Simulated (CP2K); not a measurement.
# GFN1-xTB run of CH6FNSiTe (SMILES NC([TeH])[SiH2]F)

What is the vertical ionisation energy of CH6FNSiTe at GFN1-xTB? 

The results are computed with CP2K 2026.2.

4 further runs of the same task are left out: 4 set aside as unsound or not needed.

**1. Starting point**

CH6FNSiTe has 11 atoms, charge 0, and is taken as a singlet. As SMILES, `NC([TeH])[SiH2]F`. Geometry: a rough force-field guess. This is one conformer, not always the lowest.

Bond lengths: N1–C2 1.402 Å, C2–Te3 2.141 Å, C2–Si4 1.911 Å, Si4–F5 1.725 Å, N1–H6 1.052 Å, N1–H7 1.080 Å, C2–H8 1.074 Å, Te3–H9 1.795 Å, Si4–H10 1.429 Å, Si4–H11 1.423 Å. Some angles: N1–C2–Te3 109.9°, N1–C2–Si4 109.2°, Te3–C2–Si4 107.5°, C2–Si4–F5 105.5°, N1–C2–H8 112.6°, Te3–C2–H8 107.2°, Si4–C2–H8 110.4°, C2–N1–H6 112.3°, C2–N1–H7 108.3°, C2–Te3–H9 89.7°.

**2. The energy at GFN1-xTB**

File job.inp:

```
&GLOBAL
 PROJECT_NAME job
 RUN_TYPE ENERGY
 PRINT_LEVEL MEDIUM
&END GLOBAL

&FORCE_EVAL
 METHOD QS
 &DFT
  &QS
   METHOD XTB
   EPS_DEFAULT 1.0E-10
   &XTB
    GFN_TYPE 1
    CHECK_ATOMIC_CHARGES F
   &END XTB
  &END QS
  &POISSON
   PERIODIC NONE
   POISSON_SOLVER ANALYTIC
  &END POISSON
  &SCF
   SCF_GUESS ATOMIC
   EPS_SCF 1.0E-07
   MAX_SCF 30
   &OT
    MINIMIZER DIIS
    PRECONDITIONER FULL_ALL
   &END OT
   &OUTER_SCF
    EPS_SCF 1.0E-07
    MAX_SCF 10
   &END OUTER_SCF
  &END SCF
  &PRINT
   &MOMENTS
    PERIODIC F
    REFERENCE COM
    MAX_MOMENT 1
   &END MOMENTS
   &MO_CUBES
    NLUMO 3
    NHOMO -1
    WRITE_CUBE F
   &END MO_CUBES
   &HIRSHFELD OFF
   &END HIRSHFELD
  &END PRINT
 &END DFT
 &SUBSYS
  &CELL
   ABC 15.5 15.6 16.3
   PERIODIC NONE
  &END CELL
  &COORD
   N     -1.120300     0.901600    -0.030500
   C     -0.368000    -0.180200    -0.508200
   Te     0.874600     0.456300    -2.132000
   Si     0.780600    -0.809300     0.884200
   F     -0.271300    -1.373200     2.129300
   H     -1.861300     0.602200     0.653000
   H     -1.701600     1.297400    -0.849700
   H     -0.983900    -0.980200    -0.875300
   H      1.613700     1.698400    -1.067800
   H      1.536300    -1.930400     0.420000
   H      1.566500     0.260400     1.397500
  &END COORD
  &TOPOLOGY
   &CENTER_COORDINATES
   &END CENTER_COORDINATES
  &END TOPOLOGY
 &END SUBSYS
&END FORCE_EVAL
```

The run is started by

```
OMP_NUM_THREADS=1 cp2k.psmp job.inp > job.out
```

What it wrote, cut to the lines that bear on the results:

```text
CP2K| version string:                                       CP2K version 2026.2
[...]
 GLOBAL| Method name                                                        CP2K
[...]
 GLOBAL| Run type                                                         ENERGY
[...]
                             - Atoms:                                         11
[...]
                             - Spherical basis functions:                     42
[...]
 Number of electrons:                                                         32
[...]
     1 OT DIIS     0.15E+00    0.0     0.05768630       -19.2964422645 -1.93E+01
[...]
    14 OT DIIS     0.15E+00    0.0     0.00000004       -19.3796323992 -2.01E-12
  *** SCF run converged in    14 steps ***
[...]
 TB_DIPOLE| Moment [Debye]          0.46304417       0.56382618      -2.31051046
 TB_DIPOLE| Derivative [a.u.]       0.00000000       0.00000000       0.00000000
[...]
 ENERGY| Total FORCE_EVAL ( QS ) energy [hartree]            -19.379632399226807
[...]
```

Run time: 0.78 s. Hardware: 1 thread of Arm Neoverse N1, shared host; peak memory 0.15 GiB.

**3. The doublet cation**

File mol.inp:

```
&GLOBAL
  PROJECT mol
  RUN_TYPE ENERGY
  PRINT_LEVEL MEDIUM
&END
&FORCE_EVAL
  METHOD QS
  &DFT
    CHARGE 1
    MULTIPLICITY 2
    UNRESTRICTED_KOHN_SHAM T
    # Quickstep
    &QS
      METHOD XTB
      EPS_DEFAULT 1.0E-10
      &XTB
        GFN_TYPE 1
        CHECK_ATOMIC_CHARGES F
      &END
    &END
    # cluster boundary conditions
    &POISSON
      PERIODIC NONE
      POISSON_SOLVER ANALYTIC
    &END
    &SCF
      SCF_GUESS ATOMIC
      EPS_SCF 1.0E-07
      MAX_SCF 40
      &OT
        MINIMIZER DIIS
        PRECONDITIONER FULL_ALL
      &END
      &OUTER_SCF
        EPS_SCF 1.0E-07
        MAX_SCF 8
      &END
    &END
    &PRINT
      &MOMENTS
        PERIODIC F
        REFERENCE COM
        MAX_MOMENT 1
      &END
      &MO_CUBES
        NLUMO 5
        NHOMO -1
        WRITE_CUBE F
      &END
      &HIRSHFELD OFF
      &END
    &END
  &END
  # structure
  &SUBSYS
    &CELL
      ABC 15.5 15.6 16.3
      PERIODIC NONE
    &END
    &COORD
      N     -1.120300     0.901600    -0.030500
      C     -0.368000    -0.180200    -0.508200
      Te     0.874600     0.456300    -2.132000
      Si     0.780600    -0.809300     0.884200
      F     -0.271300    -1.373200     2.129300
      H     -1.861300     0.602200     0.653000
      H     -1.701600     1.297400    -0.849700
      H     -0.983900    -0.980200    -0.875300
      H      1.613700     1.698400    -1.067800
      H      1.536300    -1.930400     0.420000
      H      1.566500     0.260400     1.397500
    &END
    &TOPOLOGY
      &CENTER_COORDINATES
      &END
    &END
  &END
&END
```

The run is started by

```
OMP_NUM_THREADS=1 cp2k.psmp -i mol.inp -o mol.out
```

What it wrote, cut to the lines that bear on the results:

```text
CP2K| version string:                                       CP2K version 2026.2
[...]
 GLOBAL| Method name                                                        CP2K
[...]
 GLOBAL| Run type                                                         ENERGY
[...]
                             - Atoms:                                         11
[...]
                             - Spherical basis functions:                     42
[...]
 Number of electrons:                                                         16
[...]
     1 OT DIIS     0.15E+00    0.0     0.05081389       -18.6806559235 -1.87E+01
[...]
    26 OT DIIS     0.15E+00    0.0     0.00000010       -18.8961151603 -5.44E-12
  *** SCF run converged in    26 steps ***
[...]
 TB_DIPOLE| Moment [Debye]         -1.04334992       0.84325366       0.42476107
 TB_DIPOLE| Derivative [a.u.]       0.00000000       0.00000000       0.00000000
[...]
 ENERGY| Total FORCE_EVAL ( QS ) energy [hartree]            -18.896115160322264
[...]
```

Wall time 1.3 s (1 thread of Arm Neoverse N1, shared host); peak memory 0.15 GiB.

**4. Outcome**

Level: GFN1-xTB.

```
                                                    quantity          value
                             singlet CH6FNSiTe: total energy   -19.37963 Eh
singlet CH6FNSiTe: dipole moment (from atomic charges alone)         2.42 D
                              singlet CH6FNSiTe: HOMO energy      -10.04 eV
                        singlet CH6FNSiTe: dispersion energy  -12.03 kJ/mol
                                doublet cation: total energy   -18.89612 Eh
          doublet cation: HOMO energy (highest over α and β)      -16.19 eV
                           doublet cation: dispersion energy  -12.03 kJ/mol
          vertical ionisation energy (to the doublet cation)      13.157 eV
```

The vertical ionisation energy comes to 13.16 eV (303 kcal/mol). No empirical shift is applied, and without it xTB methods put this difference several eV too high. The dipole (singlet CH6FNSiTe) comes from point charges on the atoms alone, without atomic dipoles, so it is partial.
